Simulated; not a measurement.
**MnPt: one candidate of a structure search**

Where does this trial cell of MnPt go when cell and atoms are let free?

Method: DFT PBE, scalar-relativistic, plane waves, PAW.

1 further run of the same task is left out (it didn't finish).

## 1. The starting structure

The structure is cubic, space group Pm-3m (No. 221). Conventional cell: a = 3.190 Å, b = 3.190 Å, c = 3.190 Å, α = 90.00°, β = 90.00°, γ = 90.00°. Mn (site symmetry m-3m) has 8 Pt at 2.76 Å in its first shell of neighbours. Pt (site symmetry m-3m) has 8 Mn at 2.76 Å in its first shell of neighbours.

Coordinates:

```
Mn Pt
1.0
     3.18996    0.00000    0.00000
     0.00000    3.18996    0.00000
     0.00000    0.00000    3.18996
Mn Pt
1 1
Direct
  0.50000 0.50000 0.50000
  0.00000 0.00000 0.00000
```

Recipe of the guess: species swapped into a database cell of ScNi (Pm-3m, No. 221), with Mn on the Sc sites and Pt on the Ni sites. Its size is a rough estimate.

## 2. A first look at the guess

Contents of input.yaml:

```yaml
crystal:
  lattice:
    - [3.18995986, 0.0, 0.0]
    - [0.0, 3.18995986, 0.0]
    - [0.0, 0.0, 3.18995986]
  atoms:
    - { symbol: Mn, position: [0.5, 0.5, 0.5], spin: 4.0 }
    - { symbol: Pt, position: [0.0, 0.0, 0.0] }
basis:
  ecutwfc: 420
kpoints:
  mp_grid: { grid: [6, 6, 6] }
hamiltonian:
  xc: pbe
scf:
  occupations: { method: gaussian, width: 0.1 }
  lower_state_search: "off"
output:
  forces: true
  stress: true
  eigenvalues: true
  populations: true
magnetization:
  spin_polarized: true
```

Launch:

```bash
$ dft run input.yaml --threads 1 --pin off --max-ram 2560MiB --backend cpu --events-out ev --progress --plain --runs-dir out
```

What it wrote, cut to the lines that bear on the results:

```text
Warning: RAYON_NUM_THREADS=1 ignored (pool sized by the plan → 1); use --threads N
[...]
Pseudopotentials: kind: paw
Pseudopotential: Mn, paw, valence charge 15, recommended cutoff 420 eV (normal), Mn.paw
Pseudopotential: Pt, paw, valence charge 18, recommended cutoff 420 eV (normal), Pt.paw
Functional definition: PBE
[...]
Crystal: 2 atoms, lattice volume = 32.461 Å³
Basis set: ecut = 420 eV, 619 PW (Γ), exchange–correlation on 48×48×48 points (8 copies of the dense FFT grid, shifted against one another)
Bands: 23, of which v1, the nominal top of the filled ones, is band 17 counted from 1 (16 counted from 0)
Symmetry: 48 space group operations
Space group: Pm-3m (ITA 221), of the structure as read, at distance tolerance 3.2e-5 Å
Magnetic group: BNS 221.92 (UNI 1594), of the structure as read, at distance tolerance 3.2e-5 Å
k-points: 20 of 216
[...]
Starting moments: Σ|m| = 4 μB on 1 of 2 sites
[...]
SCF iter   1: F=—  HF=-16423.441433 eV  |F-HF|=—  |Δ(HF+E_count)|=         —  Δρ=1.06e-1 (↑6.03e-2 ↓1.06e-1)  dr2=1.26e1  dr2_m=2.39e-1  M=4.302 μB ∫|m|=4.311 μB  β_m=0.30  ethr=3.10e-3  ⟨swp⟩=4.2  Hψ=3380  notcnv=0
[...]
spin-set hold released at iteration 4 (the charge has settled, or the pull on large starting moments outlasts its swing): the magnetisation degrees of freedom join the quasi-Newton model from the next iteration; the mixer history was flushed
[...]
SCF iter  13: F=-16422.344736 eV  HF=-16422.344736 eV  |F-HF|=2.22e-10  |Δ(HF+E_count)|=   2.38e-9  Δρ=1.52e-6 (↑1.52e-6 ↓7.36e-7)  dr2=4.00e-10  dr2_m=3.00e-10  M=4.510 μB ∫|m|=4.566 μB  ethr=4.56e-11  ⟨swp⟩=2.0  Hψ=2674  notcnv=0
[...]
SCF converged after 13 iterations
an eigenvalue changed by more than its tolerance at an iteration that met the thresholds in force, so the SCF went on 1 time: the last check found none over its tolerance
Magnetization: 4.5101 μB (18.7551 up, 14.2449 down)
Absolute magnetization: 4.5667 μB (∫|ρ↑−ρ↓|, with the PAW one-centre terms)
Spin contamination: 0.1047 ħ² per cell (⟨S²⟩ above its minimum at these occupations)
Per-site moments (μB) at R_I (Å): [(3.984656640455528, 1.1395668387727187), (0.40175074727866067, 1.1395668387727187)]
Free energy (F): -16422.344736 eV
[...]
E sigma→0 (E₀):  -16422.339561 eV
Entropy (-TS):   -0.010351 eV (-5.176 meV/atom)
Fermi energy:    17.025225 eV
[...]
--- Forces (eV/Å), atoms counted from 1 ---
  atom   1  Mn     0.00000000    -0.00000000    -0.00000000
  atom   2  Pt    -0.00000000     0.00000000     0.00000000
[...]
--- Stress (GPa, compression-positive) ---
       -9.241348       0.000000      -0.000000
        0.000000      -9.241348       0.000000
        0.000000       0.000000      -9.241348
  P = ⅓ Tr σ = -9.2413 GPa (-92.413 kbar)
--- Band table (eV; the first three rows and the last of 40) ---
  k-point 0 ↑: bands = ["-81.0907", "-64.0441", "-35.3156", "-35.3156", "-35.3156", "-32.7623", "-32.7623", "-32.7623", "8.5072", "11.8783", "11.8783", "14.0954", "14.0954", "14.0954", "15.5284", "15.5284", "16.6363", "16.6363", "16.6363", "24.1165", "24.1165", "24.1165", "30.0010"]
[...]
--- Löwdin populations: 2 sites ---
  site symbol       q [e]    m [muB]
     0     Mn     14.4417     4.1621
     1     Pt     18.1889     0.3657
  spilling = 0.011196 (of n_electrons = 33.000000)
```

Wall time 7 s (1 thread of Intel Xeon at 2.50GHz (Skylake/Cascade Lake), shared host); peak memory 0.33 GiB.

By site:

```tsv
atom	moment in the atom's sphere (μB)	Löwdin electrons
Mn1	3.98	14.44
Pt2	0.40	18.19
```

The Löwdin counts miss 0.37 of the 33 electrons, which the atomic orbitals do not span, so they are no charges.

From the probe: pressure -9.2 GPa, largest force 0.00 eV/Å, gap on this mesh none (metal). A cheap, loose relaxation comes first.

## 3. A loose first relaxation

input.yaml, as its differences from that of step 2:

```diff
@@ -24 +24,6 @@
   spin_polarized: true
+relax:
+  adjacent_minimum: "off"
+  f_tol: 0.04
+  max_steps: 70
+  cell: { stress_tol: 0.4 }
```

Launch:

```bash
$ dft run input.yaml --threads 1 --pin off --max-ram 2560MiB --backend cpu --events-out ev --progress --plain --runs-dir out
```

What it wrote:

```text
Warning: RAYON_NUM_THREADS=1 ignored (pool sized by the plan → 1); use --threads N
Engine: dft, x86_64-unknown-linux-gnu
[... 4 set-up lines as earlier in the session ...]
  parameter kappa = 0.804
  parameter beta = 0.06672455060314922
  exchange = pbe_x(kappa = kappa, mu = beta*pi^2/3)
  correlation = pbe_c(beta = beta)
Crystal: 2 atoms, lattice volume = 32.461 Å³
Basis set: ecut = 420 eV, 619 PW (Γ), exchange–correlation on 48×48×48 points (8 copies of the dense FFT grid, shifted against one another)
Bands: 23, of which v1, the nominal top of the filled ones, is band 17 counted from 1 (16 counted from 0)
[... 2 set-up lines as earlier in the session ...]
Magnetic group: BNS 221.92 (UNI 1594), of the structure as read, at distance tolerance 3.2e-5 Å
k-points: 20 of 216
Non-local potential: Mn, projectors of the file, l = 0: 3, l = 1: 2, l = 2: 3, l = 3: 1
Non-local potential: Pt, projectors of the file, l = 0: 3, l = 1: 2, l = 2: 2, l = 3: 1
PAW form: soft (Blöchl's): semilocal exchange-correlation on the pseudo side does not see the compensation charge
PAW one-centre angular grid: Mn, 590 points (default); XC on 64 Gauss nodes
PAW one-centre angular grid: Pt, 590 points (default); XC on 64 Gauss nodes
Initial density: superposition of atomic densities (chi_scale 0.1, normalization cell)
Starting moments: Σ|m| = 4 μB on 1 of 2 sites
Initial wavefunctions: pseudopotential atomic-orbital guess
Functional: x = pbe(κ = 0.804, μ = 0.2195149727645171), c = pbe(β = 0.06672455060314922)
SCF iter   1: F=—  HF=-16423.441433 eV  |F-HF|=—  |Δ(HF+E_count)|=         —  Δρ=1.06e-1 (↑6.03e-2 ↓1.06e-1)  dr2=1.26e1  dr2_m=2.39e-1  M=4.302 μB ∫|m|=4.311 μB  β_m=0.30  ethr=3.10e-3  ⟨swp⟩=4.2  Hψ=3380  notcnv=0
preconditioner: auto → none  [metal: Δε(μ)=0.025 eV  Ē_g=8.093 eV  σ=0.100 eV  W_gap=0.14  n_scr=6 (ndim 8)  ℏωp=26.9 eV  f_vac=0.000  D(μ)=2.71/eV (n_scr^D=26)  sad-step TF]
SCF iter   2: F=—  HF=-16422.455637 eV  |F-HF|=—  |Δ(HF+E_count)|=   9.86e-1  Δρ=3.48e-2 (↑2.75e-2 ↓3.48e-2)  dr2=9.24e-1  dr2_m=2.21e-2  M=4.185 μB ∫|m|=4.223 μB  β_m=0.30  ethr=3.10e-3  ⟨swp⟩=3.0  Hψ=1910  notcnv=0  defer=38
SCF iter   3: F=—  HF=-16422.309322 eV  |F-HF|=—  |Δ(HF+E_count)|=   1.46e-1  Δρ=2.38e-2 (↑2.38e-2 ↓1.79e-2)  dr2=9.82e-2  dr2_m=1.07e-1  M=4.420 μB ∫|m|=4.452 μB  β_m=0.30  ethr=2.80e-3  ⟨swp⟩=2.4  Hψ=1568  notcnv=0  defer=43
SCF iter   4: F=—  HF=-16422.318504 eV  |F-HF|=—  |Δ(HF+E_count)|=   9.18e-3  Δρ=1.58e-2 (↑1.58e-2 ↓1.36e-2)  dr2=1.13e-2  dr2_m=5.85e-2  M=4.424 μB ∫|m|=4.463 μB  β_m=0.30  ethr=2.98e-4  ⟨swp⟩=1.5  Hψ=1106  notcnv=0  defer=43
Mixer restart at iter 4: flushing history
spin-set hold released at iteration 4 (the charge has settled, or the pull on large starting moments outlasts its swing): the magnetisation degrees of freedom join the quasi-Newton model from the next iteration; the mixer history was flushed
SCF iter   5: F=—  HF=-16422.330260 eV  |F-HF|=—  |Δ(HF+E_count)|=   1.18e-2  Δρ=1.15e-2 (↑9.19e-3 ↓1.15e-2)  dr2=1.39e-2  dr2_m=2.85e-2  M=4.422 μB ∫|m|=4.464 μB  β_m=0.57  ethr=3.43e-5  ⟨swp⟩=2.0  Hψ=1109  notcnv=0  defer=43
SCF iter   6: F=—  HF=-16422.367213 eV  |F-HF|=—  |Δ(HF+E_count)|=   3.70e-2  Δρ=1.51e-2 (↑1.51e-2 ↓1.09e-2)  dr2=2.08e-1  dr2_m=1.48e-2  M=4.469 μB ∫|m|=4.520 μB  β_m=0.30  ethr=3.43e-5  ⟨swp⟩=2.0  Hψ=1710  notcnv=0  defer=43  recentre
SCF iter   7: F=—  HF=-16422.342125 eV  |F-HF|=—  |Δ(HF+E_count)|=   2.51e-2  Δρ=5.21e-3 (↑5.21e-3 ↓4.45e-3)  dr2=1.29e-3  dr2_m=6.52e-3  M=4.474 μB ∫|m|=4.524 μB  β_m=0.73  ethr=3.43e-5  ⟨swp⟩=2.2  Hψ=1775  notcnv=0  defer=41
SCF iter   8: F=—  HF=-16422.344671 eV  |F-HF|=—  |Δ(HF+E_count)|=   2.55e-3  Δρ=1.22e-3 (↑1.22e-3 ↓8.70e-4)  dr2=1.65e-4  dr2_m=2.81e-4  M=4.507 μB ∫|m|=4.564 μB  β_m=0.74  ethr=3.90e-6  ⟨swp⟩=2.1  Hψ=1669  notcnv=0  defer=41
SCF iter   9: F=—  HF=-16422.344756 eV  |F-HF|=—  |Δ(HF+E_count)|=   8.52e-5  Δρ=5.14e-4 (↑5.14e-4 ↓2.56e-4)  dr2=1.51e-4  dr2_m=8.73e-6  M=4.507 μB ∫|m|=4.563 μB  β_m=0.62  ethr=4.99e-7  ⟨swp⟩=2.0  Hψ=1502  notcnv=0  defer=41
SCF iter  10: F=—  HF=-16422.344715 eV  |F-HF|=—  |Δ(HF+E_count)|=   4.10e-5  Δρ=2.39e-4 (↑1.74e-4 ↓2.39e-4)  dr2=4.17e-6  dr2_m=1.23e-5  M=4.508 μB ∫|m|=4.564 μB  β_m=0.81  ethr=4.58e-7  ⟨swp⟩=2.1  Hψ=1246  notcnv=0  defer=41
SCF iter  11: F=—  HF=-16422.344736 eV  |F-HF|=—  |Δ(HF+E_count)|=   2.08e-5  Δρ=4.65e-5 (↑3.51e-5 ↓4.65e-5)  dr2=3.09e-7  dr2_m=4.43e-7  M=4.510 μB ∫|m|=4.566 μB  β_m=0.87  ethr=1.26e-8  ⟨swp⟩=2.0  Hψ=1502  notcnv=0  defer=41
iter 12 did not close the SCF: its close was put off until two iterations running show no level that it waits for move by more than its bar (scf_convergence_deferred on its scf_iter line)
SCF iter  12: F=-16422.344736 eV  HF=-16422.344736 eV  |F-HF|=1.04e-8  |Δ(HF+E_count)|=   2.40e-7  Δρ=1.09e-5 (↑1.09e-5 ↓4.14e-6)  dr2=1.50e-8  dr2_m=1.41e-8  M=4.510 μB ∫|m|=4.566 μB  β_m=0.93  ethr=3.03e-10  ⟨swp⟩=7.4  Hψ=3886  notcnv=0
iter 13 did not close the SCF: its close was put off until two iterations running show no level that it waits for move by more than its bar (scf_convergence_deferred on its scf_iter line)
SCF iter  13: F=-16422.344736 eV  HF=-16422.344736 eV  |F-HF|=2.22e-10  |Δ(HF+E_count)|=   2.38e-9  Δρ=1.52e-6 (↑1.52e-6 ↓7.36e-7)  dr2=4.00e-10  dr2_m=3.00e-10  M=4.510 μB ∫|m|=4.566 μB  β_m=0.97  ethr=4.56e-11  ⟨swp⟩=2.0  Hψ=2674  notcnv=0
SCF iter  14: F=-16422.344736 eV  HF=-16422.344736 eV  |F-HF|=3.64e-12  |Δ(HF+E_count)|=  1.16e-10  Δρ=1.51e-7 (↑8.17e-8 ↓1.51e-7)  dr2=8.18e-12  dr2_m=3.26e-12  M=4.510 μB ∫|m|=4.566 μB  ethr=1.21e-12  ⟨swp⟩=1.0  Hψ=2187  notcnv=0
SCF 1 converged in 14 iterations: F = -16422.344736 eV  dr2 = 8.18e-12
relax step   1: F+E_penalty+E_count = -16422.34473646 eV  Δ(F+E_penalty+E_count) = +0.000e0 eV  max|allowed force component| = 6.659e-29 eV/Å  Δτ_max = 0.0000 Å  P = -9.241 GPa  Ω = 32.461 Å³  (14 SCF iters, dr2 threshold 1.00e-7 eV, accepted)
[... 17 lines left out ...]
relax step   2: F+E_penalty+E_count = -16422.33961832 eV  Δ(F+E_penalty+E_count) = +5.118e-3 eV  max|allowed force component| = 5.325e-30 eV/Å  Δτ_max = 0.0000 Å  P = +12.362 GPa  Ω = 28.491 Å³  energy of the carried Pulay correction = +1.833e-3 eV  (9 SCF iters, dr2 threshold 2.00e-7 eV, rejected (line search))
[... 19 lines left out ...]
relax step   3: F+E_penalty+E_count = -16422.40837263 eV  Δ(F+E_penalty+E_count) = -6.364e-2 eV  max|allowed force component| = 8.217e-30 eV/Å  Δτ_max = 0.0000 Å  P = -1.234 GPa  Ω = 30.635 Å³  energy of the carried Pulay correction = +8.144e-4 eV  (13 SCF iters, accepted)
[... 10 lines left out ...]
relax step   4: F+E_penalty+E_count = -16422.40934928 eV  Δ(F+E_penalty+E_count) = -9.766e-4 eV  max|allowed force component| = 4.838e-29 eV/Å  Δτ_max = 0.0000 Å  P = +0.207 GPa  Ω = 30.371 Å³  energy of the carried Pulay correction = +9.358e-4 eV  (6 SCF iters, dr2 threshold 2.00e-7 eV, accepted)
[... 11 lines left out ...]
relax step   5: F+E_penalty+E_count = -16422.40828655 eV  Δ(F+E_penalty+E_count) = +1.063e-3 eV  max|allowed force component| = 5.890e-29 eV/Å  Δτ_max = 0.0000 Å  P = +0.224 GPa  Ω = 30.371 Å³  stress off target by 2.24e-1 GPa  SCF on the basis re-selected at this cell (its energy is not comparable with the rows above)  (7 SCF iters)
basis re-selected at this cell: Δ(F+E_penalty+E_count) = +1.063e-3 eV, ΔP = +0.016 GPa vs the last step (what re-selecting the basis moved, of the pressure what is left beyond the Pulay correction that the steps carried, after the strain that the cell walked since its last selection, with what the two solves' SCF thresholds leave and, on support functions, any second-order correction that the steps lacked; it is no measure of the basis error at this ecutwfc). This SCF's stress stands 2.24e-1 GPa from its target on what of the cell is left free (relax.cell.stress_tol is 4.00e-1 GPa) and its largest allowed force component is 5.89e-29 eV/Å (relax.f_tol is 4.00e-2 eV/Å): within both
SCF converged after 7 iterations
Magnetization: 4.4240 μB (18.7120 up, 14.2880 down)
Absolute magnetization: 4.4755 μB (∫|ρ↑−ρ↓|, with the PAW one-centre terms)
Spin contamination: 0.1001 ħ² per cell (⟨S²⟩ above its minimum at these occupations)
Per-site moments (μB) at R_I (Å): [(3.880783162068617, 1.1145759443628391), (0.4069865258696612, 1.1145759443628391)]
Free energy (F): -16422.408287 eV
Harris-Foulkes:  -16422.408287 eV  (|F-HF|=2.18e-10)
Internal energy: -16422.397515 eV  (E = F + TS)
E sigma→0 (E₀):  -16422.402901 eV
Entropy (-TS):   -0.010771 eV (-5.386 meV/atom)
Fermi energy:    18.581443 eV
--- Per-component energies (eV) ---
  E_band       = -394.716250
  E_kinetic    = 937.994133
  E_local      = -3423.162165  (includes V_loc(G=0)·N_el)
  E_nonlocal   = 447.542756
  E_hartree    = 1341.098711
  E_xc         = -374.200115
  E_vxc        = -446.587521  (∫ρ·V_xc dr)
  E_paw        = -10757.816019  (= ΣΔE_a)
  E_vpaw       = -592.700973  (= ΣTr[D̂ρ^β])
  E_aug_tail   = 0.000177  (compensation charges beyond the density's cutoff)
  E_ewald      = -4593.854994
  E_smearing   = -0.010771  (= −TS)
  E_closure    = 0.000000  (closes the sum)
  Σ components = -16422.408287   (vs F -16422.408287, Δ=0.00e0)
--- Forces (eV/Å), atoms counted from 1 ---
  atom   1  Mn     0.00000000     0.00000000    -0.00000000
  atom   2  Pt     0.00000000     0.00000000    -0.00000000
  max |Σ_I F_I| component: 1.18e-28 eV/Å
--- Stress (GPa, compression-positive) ---
        0.223629      -0.000000      -0.000000
       -0.000000       0.223629       0.000000
       -0.000000       0.000000       0.223629
  P = ⅓ Tr σ = 0.2236 GPa (2.236 kbar)
--- Band table (eV; the first three rows and the last of 40) ---
  k-point 0 ↑: bands = ["-79.7575", "-62.4971", "-33.9855", "-33.9855", "-33.9855", "-31.2148", "-31.2148", "-31.2148", "9.5330", "12.9412", "12.9412", "15.4413", "15.4413", "15.4413", "17.0551", "17.0551", "18.2677", "18.2677", "18.2677", "25.9093", "25.9093", "25.9093", "32.6136"]
  k-point 1 ↑: bands = ["-79.7570", "-62.4965", "-34.0005", "-33.9830", "-33.9830", "-31.2250", "-31.2157", "-31.2157", "10.0503", "13.1670", "13.2319", "15.4279", "15.4279", "15.6129", "16.7711", "17.1626", "17.7062", "17.7062", "18.0585", "23.5856", "27.0663", "27.0663", "32.9784"]
  k-point 2 ↑: bands = ["-79.7561", "-62.4954", "-34.0306", "-33.9781", "-33.9781", "-31.2454", "-31.2175", "-31.2175", "11.3921", "13.7802", "13.8037", "15.4657", "15.4657", "16.0378", "16.0934", "16.7436", "16.7436", "17.4343", "17.5028", "20.2695", "29.7409", "29.7409", "32.0433"]
  k-point 19 ↓: bands = ["-79.5026", "-58.2501", "-33.7338", "-33.7338", "-33.7338", "-27.0950", "-27.0950", "-27.0950", "14.1538", "14.1538", "14.1538", "17.7292", "17.7292", "17.7292", "18.0845", "18.0845", "21.2846", "21.2846", "24.0622", "26.6667", "26.6667", "26.6667", "26.8272"]
--- Relaxed structure (4 steps of the walk, 3 accepted, 1 SCFs on fresh bases) ---
  F+E_penalty+E_count = -16422.40828655 eV   max|allowed force component| = 5.890e-29 eV/Å   (the final SCF, on the basis selected at the relaxed cell)
  cell:  # Å, volume = 30.3714 Å³
    - [3.1200034982311107, 6.419766481290786e-35, 3.851859888774472e-34]
    - [2.5679065925163143e-34, 3.1200034982311107, -1.6049416203226965e-35]
    - [2.5679065925163148e-34, -1.6049416203226965e-35, 3.1200034982311107]
  atoms:
    - { symbol: Mn, position: [0.49999999999999994, 0.49999999999999994, 0.49999999999999994] }
    - { symbol: Pt, position: [2.0019455084868325e-48, 1.115369640442664e-47, 1.372762634390971e-47] }
--- Löwdin populations: 2 sites ---
  site symbol       q [e]    m [muB]
     0     Mn     14.4739     4.0679
     1     Pt     18.1494     0.3734
  spilling = 0.011414 (of n_electrons = 33.000000)
```

Wall time 27 s (1 thread of Intel Xeon at 2.50GHz (Skylake/Cascade Lake), shared host); peak memory 0.34 GiB.

Relaxation path:

| step | E - E(step 1) (eV/cell) | largest force component (eV/Å) | pressure (GPa) | volume (Å³) |
| --- | --- | --- | --- | --- |
| 1 | 0.0000 | 0.0000 | -9.24 | 32.46 |
| 2 | 0.0051 | 0.0000 | 12.36 | 28.49 |
| 3 | -0.0636 | 0.0000 | -1.23 | 30.63 |
| 4 | -0.0646 | 0.0000 | 0.21 | 30.37 |
| 5 | -0.0636 | 0.0000 | 0.22 | 30.37 |

Step 1 is the start. Step 5 repeats the geometry before it on a plane-wave basis chosen anew for that cell, so its energy need not be comparable with the rows above. Step 2 was tried and not accepted.

|  | before | after | change |
| --- | --- | --- | --- |
| a (Å) | 3.190 | 3.120 | -2.2 % |
| b (Å) | 3.190 | 3.120 | -2.2 % |
| c (Å) | 3.190 | 3.120 | -2.2 % |
| volume (Å³/atom) | 16.23 | 15.19 | -6.4 % |
| shortest distance (Å) | 2.763 | 2.702 | -2.2 % |
| space group (0.01 Å) | Pm-3m | Pm-3m | same |

Forces and stress were held to the start's 48 operations: a distortion of lower symmetry was not tested.

Per atom:

```tsv
atom	moment in the atom's sphere (μB)	Löwdin electrons
Mn1	3.88	14.47
Pt2	0.41	18.15
```

The Löwdin counts miss 0.38 of the 33 electrons, which the atomic orbitals do not span, so they are no charges.

(Part 1 of 2 ends here.)
